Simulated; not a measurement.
# CuSi64 defect cell: levels of theory

Aim: for CuSi64 defect cell, compare levels of theory; the runs are relaxing the atoms and single point.

Computed with an electronic-structure code (DFT PBE, scalar-relativistic, plane waves, PAW, and further levels as typed in the inputs, unless a step's input says otherwise).

1 further run of the same task is left out (for a known fault of the program).

**1. Starting point**

Symmetry: P-43m, No. 215, cubic system. The conventional cell has a = 10.862 Å, b = 10.862 Å, c = 10.862 Å, α = 90.00°, β = 90.00°, γ = 90.00°. Cu (site symmetry -43m) has 10 Si at 2.35 to 2.72 Å as nearest neighbours. Around Si (site symmetry 3m) lie 1 Cu at 2.35 Å and 4 Si at 2.35 Å. Around Si (site symmetry 2mm) lie 4 Si at 2.35 Å and 1 Cu at 2.72 Å. Si (site symmetry m) has 4 Si at 2.35 Å as nearest neighbours. Si (site symmetry 3m) has 4 Si at 2.35 Å as nearest neighbours. Si (site symmetry 2) has 4 Si at 2.35 Å as nearest neighbours. Only part of the 10 independent sites is listed.

The input asks for a charge of +1 e on the cell.

As a file:

```
Cu Si
1.0
    10.86200    0.00000    0.00000
     0.00000   10.86200    0.00000
     0.00000    0.00000   10.86200
Cu Si
1 64
Cartesian
  2.7155 2.7155 2.7155
  1.3578 1.3578 1.3578
  1.3578 4.0732 4.0732
  4.0732 1.3578 4.0732
  4.0732 4.0732 1.3578
  0.0000 2.7155 2.7155
  2.7155 0.0000 2.7155
  2.7155 2.7155 0.0000
  5.4310 2.7155 2.7155
  2.7155 5.4310 2.7155
  2.7155 2.7155 5.4310
  1.3578 1.3578 6.7888
  1.3578 6.7888 1.3578
  6.7888 1.3578 1.3578
  1.3578 4.0732 9.5043
  1.3578 9.5043 4.0732
  6.7888 4.0732 4.0732
  4.0732 1.3578 9.5043
  4.0732 6.7888 4.0732
  9.5043 1.3578 4.0732
  4.0732 4.0732 6.7888
  4.0732 9.5043 1.3578
  9.5043 4.0732 1.3578
  0.0000 0.0000 0.0000
  0.0000 0.0000 5.4310
  0.0000 5.4310 0.0000
  0.0000 5.4310 5.4310
  5.4310 0.0000 0.0000
  5.4310 0.0000 5.4310
  5.4310 5.4310 0.0000
  5.4310 5.4310 5.4310
  1.3578 6.7888 6.7888
  6.7888 1.3578 6.7888
  6.7888 6.7888 1.3578
  1.3578 9.5043 9.5043
  6.7888 4.0732 9.5043
  6.7888 9.5043 4.0732
  4.0732 6.7888 9.5043
  9.5043 1.3578 9.5043
  9.5043 6.7888 4.0732
  4.0732 9.5043 6.7888
  9.5043 4.0732 6.7888
  9.5043 9.5043 1.3578
  0.0000 2.7155 8.1465
  0.0000 8.1465 2.7155
  5.4310 2.7155 8.1465
  5.4310 8.1465 2.7155
  2.7155 0.0000 8.1465
  2.7155 5.4310 8.1465
  8.1465 0.0000 2.7155
  8.1465 5.4310 2.7155
  2.7155 8.1465 0.0000
  2.7155 8.1465 5.4310
  8.1465 2.7155 0.0000
  8.1465 2.7155 5.4310
  6.7888 6.7888 6.7888
  6.7888 9.5043 9.5043
  9.5043 6.7888 9.5043
  9.5043 9.5043 6.7888
  0.0000 8.1465 8.1465
  5.4310 8.1465 8.1465
  8.1465 0.0000 8.1465
  8.1465 5.4310 8.1465
  8.1465 8.1465 0.0000
  8.1465 8.1465 5.4310
```

**2. Relaxing the atoms: CuSi64 defect cell, no spin, charge +1**

Input file input.yaml:

```yaml
crystal:
  lattice:
    - [10.862, 0.0, 0.0]
    - [0.0, 10.862, 0.0]
    - [0.0, 0.0, 10.862]
  atoms:
    - { symbol: Cu, position: [0.25, 0.25, 0.25] }
    - { symbol: Si, position: [0.125, 0.125, 0.125] }
    - { symbol: Si, position: [0.125, 0.375, 0.375] }
    - { symbol: Si, position: [0.375, 0.125, 0.375] }
    - { symbol: Si, position: [0.375, 0.375, 0.125] }
    - { symbol: Si, position: [0.0, 0.25, 0.25] }
    - { symbol: Si, position: [0.25, 0.0, 0.25] }
    - { symbol: Si, position: [0.25, 0.25, 0.0] }
    - { symbol: Si, position: [0.5, 0.25, 0.25] }
    - { symbol: Si, position: [0.25, 0.5, 0.25] }
    - { symbol: Si, position: [0.25, 0.25, 0.5] }
    - { symbol: Si, position: [0.125, 0.125, 0.625] }
    - { symbol: Si, position: [0.125, 0.625, 0.125] }
    - { symbol: Si, position: [0.625, 0.125, 0.125] }
    - { symbol: Si, position: [0.125, 0.375, 0.875] }
    - { symbol: Si, position: [0.125, 0.875, 0.375] }
    - { symbol: Si, position: [0.625, 0.375, 0.375] }
    - { symbol: Si, position: [0.375, 0.125, 0.875] }
    - { symbol: Si, position: [0.375, 0.625, 0.375] }
    - { symbol: Si, position: [0.875, 0.125, 0.375] }
    - { symbol: Si, position: [0.375, 0.375, 0.625] }
    - { symbol: Si, position: [0.375, 0.875, 0.125] }
    - { symbol: Si, position: [0.875, 0.375, 0.125] }
    - { symbol: Si, position: [0.0, 0.0, 0.0] }
    - { symbol: Si, position: [0.0, 0.0, 0.5] }
    - { symbol: Si, position: [0.0, 0.5, 0.0] }
    - { symbol: Si, position: [0.0, 0.5, 0.5] }
    - { symbol: Si, position: [0.5, 0.0, 0.0] }
    - { symbol: Si, position: [0.5, 0.0, 0.5] }
    - { symbol: Si, position: [0.5, 0.5, 0.0] }
    - { symbol: Si, position: [0.5, 0.5, 0.5] }
    - { symbol: Si, position: [0.125, 0.625, 0.625] }
    - { symbol: Si, position: [0.625, 0.125, 0.625] }
    - { symbol: Si, position: [0.625, 0.625, 0.125] }
    - { symbol: Si, position: [0.125, 0.875, 0.875] }
    - { symbol: Si, position: [0.625, 0.375, 0.875] }
    - { symbol: Si, position: [0.625, 0.875, 0.375] }
    - { symbol: Si, position: [0.375, 0.625, 0.875] }
    - { symbol: Si, position: [0.875, 0.125, 0.875] }
    - { symbol: Si, position: [0.875, 0.625, 0.375] }
    - { symbol: Si, position: [0.375, 0.875, 0.625] }
    - { symbol: Si, position: [0.875, 0.375, 0.625] }
    - { symbol: Si, position: [0.875, 0.875, 0.125] }
    - { symbol: Si, position: [0.0, 0.25, 0.75] }
    - { symbol: Si, position: [0.0, 0.75, 0.25] }
    - { symbol: Si, position: [0.5, 0.25, 0.75] }
    - { symbol: Si, position: [0.5, 0.75, 0.25] }
    - { symbol: Si, position: [0.25, 0.0, 0.75] }
    - { symbol: Si, position: [0.25, 0.5, 0.75] }
    - { symbol: Si, position: [0.75, 0.0, 0.25] }
    - { symbol: Si, position: [0.75, 0.5, 0.25] }
    - { symbol: Si, position: [0.25, 0.75, 0.0] }
    - { symbol: Si, position: [0.25, 0.75, 0.5] }
    - { symbol: Si, position: [0.75, 0.25, 0.0] }
    - { symbol: Si, position: [0.75, 0.25, 0.5] }
    - { symbol: Si, position: [0.625, 0.625, 0.625] }
    - { symbol: Si, position: [0.625, 0.875, 0.875] }
    - { symbol: Si, position: [0.875, 0.625, 0.875] }
    - { symbol: Si, position: [0.875, 0.875, 0.625] }
    - { symbol: Si, position: [0.0, 0.75, 0.75] }
    - { symbol: Si, position: [0.5, 0.75, 0.75] }
    - { symbol: Si, position: [0.75, 0.0, 0.75] }
    - { symbol: Si, position: [0.75, 0.5, 0.75] }
    - { symbol: Si, position: [0.75, 0.75, 0.0] }
    - { symbol: Si, position: [0.75, 0.75, 0.5] }
total_charge: 1
scf:
  occupations: { method: fixed }
output:
  forces: true
  stress: false
  eigenvalues: true
kpoints:
  mp_grid: { grid: [2, 2, 2], shift: [0.5, 0.5, 0.5] }
hamiltonian:
  xc: pbe
relax:
  f_tol: 0.01
  max_steps: 60
```

Command:

```
dft run input.yaml --threads 8 --pin off --max-ram 18432MiB --backend cpu --events-out ev --progress --plain --runs-dir out
```

Standard output, shortened:

```text
Warning: RAYON_NUM_THREADS=8 ignored (pool sized by the plan → 8); use --threads N
[...]
Pseudopotentials: kind: paw
Pseudopotential: Cu, paw, valence charge 19, recommended cutoff 420 eV (normal), Cu.paw
Pseudopotential: Si, paw, valence charge 4, recommended cutoff 420 eV (normal), Si.paw
Functional definition: PBE
[...]
Crystal: 65 atoms, lattice volume = 1281.532 Å³
Basis set: ecut = 420 eV, 25173 PW (Γ), exchange–correlation on 150×150×150 points (8 copies of the dense FFT grid, shifted against one another)
Bands: 202, of which v1, the nominal top of the filled ones, is band 137 counted from 1 (136 counted from 0)
Symmetry: 24 space group operations
Space group: P-43m (ITA 215), of the structure as read, at distance tolerance 1.1e-4 Å
k-points: 1 of 8 (time reversal used)
[...]
SCF iter   1: F=—  HF=-47322.235351 eV  |F-HF|=—  |Δ(HF+E_count)|=         —  Δρ=1.14e-2  dr2=1.69e0  ethr=1.77e-3  ⟨swp⟩=5.0  Hψ=742  notcnv=0  defer=62
[...]
relax step   1: F+E_penalty+E_count = -47321.95615755 eV  Δ(F+E_penalty+E_count) = +0.000e0 eV  max|allowed force component| = 5.777e-1 eV/Å  Δτ_max = 0.0000 Å  (9 SCF iters, dr2 threshold 2.50e-6 eV, accepted)
[...]
relax step   3: F+E_penalty+E_count = -47322.15592205 eV  Δ(F+E_penalty+E_count) = -1.737e-2 eV  max|allowed force component| = 1.345e-2 eV/Å  Δτ_max = 0.0250 Å  (6 SCF iters, dr2 threshold 2.35e-6 eV, accepted)
[...]
    - { symbol: Si, position: [0.8741701538236878, 0.37434361711987135, 0.6258298461763124] }
    - { symbol: Si, position: [0.8741701538236878, 0.8741701538236878, 0.1256563828801286] }
    - { symbol: Si, position: [0.0003258155865469267, 0.25, 0.75] }
    - { symbol: Si, position: [0.0003258155865469267, 0.75, 0.25] }
    - { symbol: Si, position: [0.4996741844134531, 0.25, 0.75] }
    - { symbol: Si, position: [0.4996741844134531, 0.75, 0.25] }
    - { symbol: Si, position: [0.25, 0.0003258155865469267, 0.75] }
    - { symbol: Si, position: [0.25, 0.4996741844134531, 0.75] }
    - { symbol: Si, position: [0.75, 0.00032581558654692667, 0.25] }
    - { symbol: Si, position: [0.75, 0.4996741844134531, 0.25] }
    - { symbol: Si, position: [0.25, 0.75, 0.00032581558654692667] }
    - { symbol: Si, position: [0.25, 0.75, 0.4996741844134531] }
    - { symbol: Si, position: [0.75, 0.25, 0.0003258155865469267] }
    - { symbol: Si, position: [0.75, 0.25, 0.4996741844134531] }
    - { symbol: Si, position: [0.6251808812961978, 0.6251808812961978, 0.6251808812961978] }
    - { symbol: Si, position: [0.6251808812961978, 0.8748191187038025, 0.8748191187038025] }
    - { symbol: Si, position: [0.8748191187038025, 0.6251808812961978, 0.8748191187038025] }
    - { symbol: Si, position: [0.8748191187038025, 0.8748191187038025, 0.6251808812961978] }
    - { symbol: Si, position: [-0.0003498289259507541, 0.75, 0.75] }
    - { symbol: Si, position: [0.5003498289259507, 0.75, 0.75] }
    - { symbol: Si, position: [0.75, -0.000349828925950754, 0.75] }
    - { symbol: Si, position: [0.75, 0.5003498289259507, 0.75] }
    - { symbol: Si, position: [0.75, 0.75, -0.0003498289259507536] }
    - { symbol: Si, position: [0.75, 0.75, 0.5003498289259507] }
```

Wall time 54 s (8 threads of Arm Neoverse N1, shared host); peak memory 1.7 GiB.

The steps of the relaxation:

| step | energy from step 1 (eV/cell) | largest force component (eV/Å) |
| --- | --- | --- |
| 1 | 0.0000 | 0.5777 |
| 2 | -0.1824 | 0.1937 |
| 3 | -0.1998 | 0.0135 |
| 4 | -0.1999 | 0.0015 |

Step 1 is the start.

**3. Relaxing the atoms: r2SCAN**

It takes the final geometry of step 2: starting moments are set anew.

Input file input.yaml:

```yaml
crystal:
  lattice:
    - [10.862, 0.0, 0.0]
    - [0.0, 10.862, 0.0]
    - [0.0, 0.0, 10.862]
  atoms:
    - { symbol: Cu, position: [0.25, 0.25, 0.25] }
    - { symbol: Si, position: [0.1209104948, 0.1209104948, 0.1209104948] }
    - { symbol: Si, position: [0.1209104948, 0.3790895052, 0.3790895052] }
    - { symbol: Si, position: [0.3790895052, 0.1209104948, 0.3790895052] }
    - { symbol: Si, position: [0.3790895052, 0.3790895052, 0.1209104948] }
    - { symbol: Si, position: [-0.001536554, 0.25, 0.25] }
    - { symbol: Si, position: [0.25, -0.001536554, 0.25] }
    - { symbol: Si, position: [0.25, 0.25, -0.001536554] }
    - { symbol: Si, position: [0.501536554, 0.25, 0.25] }
    - { symbol: Si, position: [0.25, 0.501536554, 0.25] }
    - { symbol: Si, position: [0.25, 0.25, 0.501536554] }
    - { symbol: Si, position: [0.1242808422, 0.1242808422, 0.6250059459] }
    - { symbol: Si, position: [0.1242808422, 0.6250059459, 0.1242808422] }
    - { symbol: Si, position: [0.6250059459, 0.1242808422, 0.1242808422] }
    - { symbol: Si, position: [0.1242808422, 0.3757191578, 0.8749940541] }
    - { symbol: Si, position: [0.1242808422, 0.8749940541, 0.3757191578] }
    - { symbol: Si, position: [0.6250059459, 0.3757191578, 0.3757191578] }
    - { symbol: Si, position: [0.3757191578, 0.1242808422, 0.8749940541] }
    - { symbol: Si, position: [0.3757191578, 0.6250059459, 0.3757191578] }
    - { symbol: Si, position: [0.8749940541, 0.1242808422, 0.3757191578] }
    - { symbol: Si, position: [0.3757191578, 0.3757191578, 0.6250059459] }
    - { symbol: Si, position: [0.3757191578, 0.8749940541, 0.1242808422] }
    - { symbol: Si, position: [0.8749940541, 0.3757191578, 0.1242808422] }
    - { symbol: Si, position: [-0.0035368029, -0.0035368029, -0.0035368029] }
    - { symbol: Si, position: [-0.0004146149, -0.0004146149, 0.5004146149] }
    - { symbol: Si, position: [-0.0004146149, 0.5004146149, -0.0004146149] }
    - { symbol: Si, position: [-0.0035368029, 0.5035368029, 0.5035368029] }
    - { symbol: Si, position: [0.5004146149, -0.0004146149, -0.0004146149] }
    - { symbol: Si, position: [0.5035368029, -0.0035368029, 0.5035368029] }
    - { symbol: Si, position: [0.5035368029, 0.5035368029, -0.0035368029] }
    - { symbol: Si, position: [0.5004146149, 0.5004146149, 0.5004146149] }
    - { symbol: Si, position: [0.1256563829, 0.6258298462, 0.6258298462] }
    - { symbol: Si, position: [0.6258298462, 0.1256563829, 0.6258298462] }
    - { symbol: Si, position: [0.6258298462, 0.6258298462, 0.1256563829] }
    - { symbol: Si, position: [0.1256563829, 0.8741701538, 0.8741701538] }
    - { symbol: Si, position: [0.6258298462, 0.3743436171, 0.8741701538] }
    - { symbol: Si, position: [0.6258298462, 0.8741701538, 0.3743436171] }
    - { symbol: Si, position: [0.3743436171, 0.6258298462, 0.8741701538] }
    - { symbol: Si, position: [0.8741701538, 0.1256563829, 0.8741701538] }
    - { symbol: Si, position: [0.8741701538, 0.6258298462, 0.3743436171] }
    - { symbol: Si, position: [0.3743436171, 0.8741701538, 0.6258298462] }
    - { symbol: Si, position: [0.8741701538, 0.3743436171, 0.6258298462] }
    - { symbol: Si, position: [0.8741701538, 0.8741701538, 0.1256563829] }
    - { symbol: Si, position: [0.0003258156, 0.25, 0.75] }
    - { symbol: Si, position: [0.0003258156, 0.75, 0.25] }
    - { symbol: Si, position: [0.4996741844, 0.25, 0.75] }
    - { symbol: Si, position: [0.4996741844, 0.75, 0.25] }
    - { symbol: Si, position: [0.25, 0.0003258156, 0.75] }
    - { symbol: Si, position: [0.25, 0.4996741844, 0.75] }
    - { symbol: Si, position: [0.75, 0.0003258156, 0.25] }
    - { symbol: Si, position: [0.75, 0.4996741844, 0.25] }
    - { symbol: Si, position: [0.25, 0.75, 0.0003258156] }
    - { symbol: Si, position: [0.25, 0.75, 0.4996741844] }
    - { symbol: Si, position: [0.75, 0.25, 0.0003258156] }
    - { symbol: Si, position: [0.75, 0.25, 0.4996741844] }
    - { symbol: Si, position: [0.6251808813, 0.6251808813, 0.6251808813] }
    - { symbol: Si, position: [0.6251808813, 0.8748191187, 0.8748191187] }
    - { symbol: Si, position: [0.8748191187, 0.6251808813, 0.8748191187] }
    - { symbol: Si, position: [0.8748191187, 0.8748191187, 0.6251808813] }
    - { symbol: Si, position: [-0.0003498289, 0.75, 0.75] }
    - { symbol: Si, position: [0.5003498289, 0.75, 0.75] }
    - { symbol: Si, position: [0.75, -0.0003498289, 0.75] }
    - { symbol: Si, position: [0.75, 0.5003498289, 0.75] }
    - { symbol: Si, position: [0.75, 0.75, -0.0003498289] }
    - { symbol: Si, position: [0.75, 0.75, 0.5003498289] }
total_charge: 1
scf:
  occupations: { method: fixed }
output:
  forces: true
  stress: false
  eigenvalues: true
kpoints:
  mp_grid: { grid: [2, 2, 2], shift: [0.5, 0.5, 0.5] }
hamiltonian:
  xc: r2scan
relax:
  f_tol: 0.01
  max_steps: 60
```

Command:

```
dft run input.yaml --threads 8 --pin off --max-ram 18432MiB --backend cpu --events-out ev --progress --plain --runs-dir out
```

Standard output, shortened:

```text
Warning: RAYON_NUM_THREADS=8 ignored (pool sized by the plan → 8); use --threads N
[...]
[... 1 set-up line as earlier in the session ...]
Pseudopotential: Cu, paw, valence charge 19, recommended cutoff 500 eV (meta_gga), Cu.paw
Pseudopotential: Si, paw, valence charge 4, recommended cutoff 500 eV (meta_gga), Si.paw
Functional definition: r2SCAN
[...]
Crystal: 65 atoms, lattice volume = 1281.532 Å³
Basis set: ecut = 500 eV, 32531 PW (Γ), exchange–correlation on 320×320×320 points (64 copies of the dense FFT grid, shifted against one another)
Bands: 202, of which v1, the nominal top of the filled ones, is band 137 counted from 1 (136 counted from 0)
[... 2 set-up lines as earlier in the session ...]
k-points: 1 of 8 (time reversal used)
[...]
    - { symbol: Si, position: [0.75, 0.4997669236310769, 0.25] }
    - { symbol: Si, position: [0.25, 0.75, 0.00023307636892316448] }
    - { symbol: Si, position: [0.25, 0.75, 0.4997669236310769] }
    - { symbol: Si, position: [0.75, 0.25, 0.0002330763689231645] }
    - { symbol: Si, position: [0.75, 0.25, 0.4997669236310769] }
    - { symbol: Si, position: [0.6251742271900294, 0.6251742271900294, 0.6251742271900294] }
    - { symbol: Si, position: [0.6251742271900294, 0.8748257728099708, 0.8748257728099708] }
    - { symbol: Si, position: [0.8748257728099708, 0.6251742271900294, 0.8748257728099708] }
    - { symbol: Si, position: [0.8748257728099708, 0.8748257728099708, 0.6251742271900294] }
    - { symbol: Si, position: [-0.00033065249073195395, 0.75, 0.75] }
    - { symbol: Si, position: [0.500330652490732, 0.75, 0.75] }
    - { symbol: Si, position: [0.75, -0.00033065249073195395, 0.75] }
    - { symbol: Si, position: [0.75, 0.500330652490732, 0.75] }
    - { symbol: Si, position: [0.75, 0.75, -0.000330652490731954] }
    - { symbol: Si, position: [0.75, 0.75, 0.500330652490732] }
```

Wall time 83 s (8 threads of Arm Neoverse N1, shared host); peak memory 3.5 GiB.

The steps of the relaxation:

| step | E - E(step 1) (eV/cell) | largest force component (eV/Å) |
| --- | --- | --- |
| 1 | 0.0000 | 0.0532 |
| 2 | -0.0021 | 0.0121 |
| 3 | -0.0021 | 0.0011 |

Step 1 is the start.

**4. Single point: PBE, mesh 1×1×1**

It takes the final geometry of step 2: starting moments are set anew.

input.yaml: that of step 3 with these lines changed.

```diff
@@ -79,7 +79,4 @@
 kpoints:
-  mp_grid: { grid: [2, 2, 2], shift: [0.5, 0.5, 0.5] }
+  mp_grid: { grid: [1, 1, 1] }
 hamiltonian:
-  xc: r2scan
-relax:
-  f_tol: 0.01
-  max_steps: 60
+  xc: pbe
```

Command:

```
dft run input.yaml --threads 8 --pin off --max-ram 18432MiB --backend cpu --events-out ev --progress --plain --runs-dir out
```

Standard output, shortened:

```text
Warning: RAYON_NUM_THREADS=8 ignored (pool sized by the plan → 8); use --threads N
[...]
[... 4 set-up lines as earlier in the session ...]
[...]
Crystal: 65 atoms, lattice volume = 1281.532 Å³
Basis set: ecut = 420 eV, 25173 PW (Γ), exchange–correlation on 150×150×150 points (8 copies of the dense FFT grid, shifted against one another)
Bands: 202, of which v1, the nominal top of the filled ones, is band 137 counted from 1 (136 counted from 0)
[... 2 set-up lines as earlier in the session ...]
k-points: 1
[...]
SCF iter   1: F=—  HF=-47315.571622 eV  |F-HF|=—  |Δ(HF+E_count)|=         —  Δρ=1.18e-2  dr2=1.75e0  ethr=1.77e-3  ⟨swp⟩=5.0  Hψ=744  notcnv=0  defer=59
[...]
SCF iter  11: F=-47315.263983 eV  HF=-47315.263983 eV  |F-HF|=3.27e-9  |Δ(HF+E_count)|=   2.91e-8  Δρ=6.78e-7  dr2=4.13e-9  ethr=3.65e-11  ⟨swp⟩=15.0  Hψ=782  notcnv=0
[...]
SCF converged after 11 iterations
Free energy (F): -47315.263983 eV
[...]
E sigma→0 (E₀):  -47315.263983 eV
Fermi energy:    6.470648 eV
[...]
--- Forces (eV/Å), atoms counted from 1 ---
  atom   1  Cu    -0.00000000    -0.00000000     0.00000000
  atom   2  Si     0.00685862     0.00685862     0.00685862
  atom   3  Si     0.00685862    -0.00685862    -0.00685862
  atom   4  Si    -0.00685862     0.00685862    -0.00685862
  atom   5  Si    -0.00685862    -0.00685862     0.00685862
  atom   6  Si    -0.03404800    -0.00000000     0.00000000
  atom   7  Si    -0.00000000    -0.03404800     0.00000000
  atom   8  Si    -0.00000000     0.00000000    -0.03404800
[...]
--- Band table (eV) ---
[...]
```

Run time: 6.8 s. Hardware: 8 threads of Arm Neoverse N1, shared host; peak memory 1.2 GiB.

[end of part 1 of 2]
